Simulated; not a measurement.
**Zr3Bi2Au: a trial structure relaxed**

Aim: relax a trial structure of Zr3Bi2Au and see where it ends.

Computed with an electronic-structure code (DFT PBE, scalar-relativistic, plane waves, PAW, unless a step's input says otherwise).

## Step 1: The system as given

Symmetry: P-6m2, No. 187, hexagonal system. Conventional cell: a = 3.456 Å, b = 3.456 Å, c = 15.226 Å, α = 90.00°, β = 90.00°, γ = 120.00°. Zr (site symmetry 3m) is surrounded by 9 Zr at 3.26 to 3.46 Å and 3 Bi at 3.32 Å. Zr (site symmetry -6m2) has 12 Zr at 3.26 to 3.46 Å in its first shell of neighbours. Bi (site symmetry 3m) is surrounded by 3 Au at 3.11 Å and 3 Zr at 3.32 Å and 6 Bi at 3.46 Å. Au (site symmetry -6m2) is surrounded by 6 Bi at 3.11 Å and 6 Au at 3.46 Å.

Structure file:

```cif
data_structure
_symmetry_space_group_name_H-M 'P 1'
_symmetry_Int_Tables_number 1
_cell_length_a 3.4560
_cell_length_b 3.4560
_cell_length_c 15.2259
_cell_angle_alpha 90.000
_cell_angle_beta 90.000
_cell_angle_gamma 120.000
_cell_volume 157.49
loop_
_atom_site_label
_atom_site_type_symbol
_atom_site_fract_x
_atom_site_fract_y
_atom_site_fract_z
_atom_site_occupancy
Zr1 Zr 0.00000 0.00000 0.83039 1
Zr2 Zr 0.33333 0.66667 0.00000 1
Zr3 Zr 0.00000 0.00000 0.16961 1
Bi1 Bi 0.66667 0.33333 0.34349 1
Bi2 Bi 0.66667 0.33333 0.65651 1
Au1 Au 0.00000 0.00000 0.50000 1
```

A structure generator made this guess: close-packed layers stacked ABACAC|A (P-6m2, No. 187). Lengths come from tabulated atomic sizes and are only a guess.

## Step 2: The guess as it stands, on a coarse mesh

The input, input.yaml:

```yaml
crystal:
  lattice:
    - [3.45602361, 0.0, 0.0]
    - [-1.72801181, 2.99300425, 0.0]
    - [0.0, 0.0, 15.22586295]
  atoms:
    - { symbol: Zr, position: [0.0, 0.0, 0.83039424] }
    - { symbol: Zr, position: [0.33333333, 0.66666667, 0.0] }
    - { symbol: Zr, position: [0.0, 0.0, 0.16960576] }
    - { symbol: Bi, position: [0.66666667, 0.33333333, 0.34349106] }
    - { symbol: Bi, position: [0.66666667, 0.33333333, 0.65650894] }
    - { symbol: Au, position: [0.0, 0.0, 0.5] }
basis:
  ecutwfc: 420
kpoints:
  mp_grid: { grid: [6, 6, 1] }
hamiltonian:
  xc: pbe
scf:
  occupations: { method: gaussian, width: 0.1 }
  lower_state_search: "off"
output:
  forces: true
  stress: true
  eigenvalues: true
```

Command:

```bash
$ dft run input.yaml --threads 1 --pin off --max-ram 2560MiB --backend cpu --events-out ev --progress --plain --runs-dir out
```

Log (excerpt; [...] marks lines left out):

```text
Warning: RAYON_NUM_THREADS=1 ignored (pool sized by the plan → 1); use --threads N
[...]
Pseudopotentials: kind: paw
Pseudopotential: Zr, paw, valence charge 12, recommended cutoff 420 eV (normal), Zr.paw
Pseudopotential: Bi, paw, valence charge 15, recommended cutoff 420 eV (normal), Bi.paw
Pseudopotential: Au, paw, valence charge 19, recommended cutoff 420 eV (normal), Au.paw
Functional definition: PBE
[...]
Crystal: 6 atoms, lattice volume = 157.495 Å³
Basis set: ecut = 420 eV, 3057 PW (Γ), exchange–correlation on 48×48×216 points (8 copies of the dense FFT grid, shifted against one another)
Bands: 51, of which v1, the nominal top of the filled ones, is band 43 counted from 1 (42 counted from 0)
[...]
SCF converged after 7 iterations
Free energy (F): -50493.311796 eV
[...]
E sigma→0 (E₀):  -50493.299706 eV
Entropy (-TS):   -0.024182 eV (-4.030 meV/atom)
Fermi energy:    12.979678 eV
[...]
--- Forces (eV/Å), atoms counted from 1 ---
  atom   1  Zr     0.00000000    -0.00000000     0.49800338
  atom   2  Zr    -0.00000000     0.00000000    -0.00000000
  atom   3  Zr     0.00000000    -0.00000000    -0.49800338
  atom   4  Bi    -0.00000000     0.00000000    -0.17268255
  atom   5  Bi    -0.00000000     0.00000000     0.17268255
  atom   6  Au     0.00000000    -0.00000000    -0.00000000
[...]
--- Stress (GPa, compression-positive) ---
       -4.258139      -0.000000       0.000000
       -0.000000      -4.258139      -0.000000
        0.000000      -0.000000      -3.775256
  P = ⅓ Tr σ = -4.0972 GPa (-40.972 kbar)
--- Band table (eV; the first three rows and the last of 7) ---
[...]
```

Wall time 9.6 s (1 thread of Intel Xeon at 2.50GHz (Skylake/Cascade Lake), shared host); peak memory 0.42 GiB.

The probe gives pressure -4.1 GPa, largest force 0.50 eV/Å, gap on this mesh none (metal). A guess like this is first relaxed loosely on the coarse mesh.

(Part 1 of 4 ends here.)
